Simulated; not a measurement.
Consider vertical energies of changing the electron count of C₂H₅BBrCl, SMILES BCC(Cl)Br (the DFT code, driven from Python).

Script `c2h5bbrcl_ip.py`:
```python
"""Vertical ionisation energy of C2H5BBrCl."""

import dft as az

BASIS_SET = "def2-TZVP"
FUNCTIONAL = "cam_b3lyp"


def single_point(molecule, charge=0, unpaired=0):
    calc = molecule.calculation().basis(gaussian=BASIS_SET).functional(FUNCTIONAL)
    if charge:
        calc = calc.charge(charge)
    if unpaired:
        calc = calc.spin("collinear", total=unpaired)
    report = calc.run(threads=1, pin="off").report
    if report["published_state_doubts"]:
        print("  doubts:", report["published_state_doubts"])
    return report["free_energy_ev"]

GEOMETRY = """
B    -1.42220    0.25120   -0.34290
C    -0.10200   -0.52030   -0.34240
C     0.98140    0.24220    0.37500
Cl    0.76830    0.34240    2.14030
Br    2.70660   -0.67650    0.10750
H    -2.01650    0.57590    0.65800
H    -1.93100    0.62220   -1.37710
H     0.24420   -0.67240   -1.40260
H    -0.26150   -1.48730    0.18190
H     1.11580    1.27150    0.00530
"""


def main() -> None:
    molecule = az.Crystal.molecule()
    for line in GEOMETRY.strip().splitlines():
        symbol, *xyz = line.split()
        molecule = molecule.atom(symbol, [float(v) for v in xyz])

    # delta-SCF style differences, no relaxation
    parent = single_point(molecule, 0, 0)
    cation = single_point(molecule, 1, 1)
    print(f"E(N)   = {parent:.5f} eV")
    print(f"E(N-1) = {cation:.5f} eV  (1 unpaired)")
    print(f"vertical ionisation energy {cation - parent:.3f} eV")


if __name__ == "__main__":
    main()
```

What does it cost to change the electron count at this fixed geometry?

At this unrelaxed geometry removing an electron costs 10.40 eV.

The output:

```console
$ python c2h5bbrcl_ip.py
E(N)   = -85403.29743 eV
E(N-1) = -85392.89969 eV  (1 unpaired)
vertical ionisation energy 10.398 eV
```

Reading the output:
- Total energies depend on the basis set; only differences at equal settings carry meaning.
- The geometry is a force-field or estimated start, not a minimum of this method, and the basis set is short of its limit. All parts are taken at fixed geometry, without zero-point energy. At an unrelaxed start these energies can be a whole eV from those at the minimum, and a small affinity can change sign.
- Hardware and time: 2.3 min on 1 thread of Arm Neoverse V1, with other jobs on the host, peak memory 1.4 GiB.
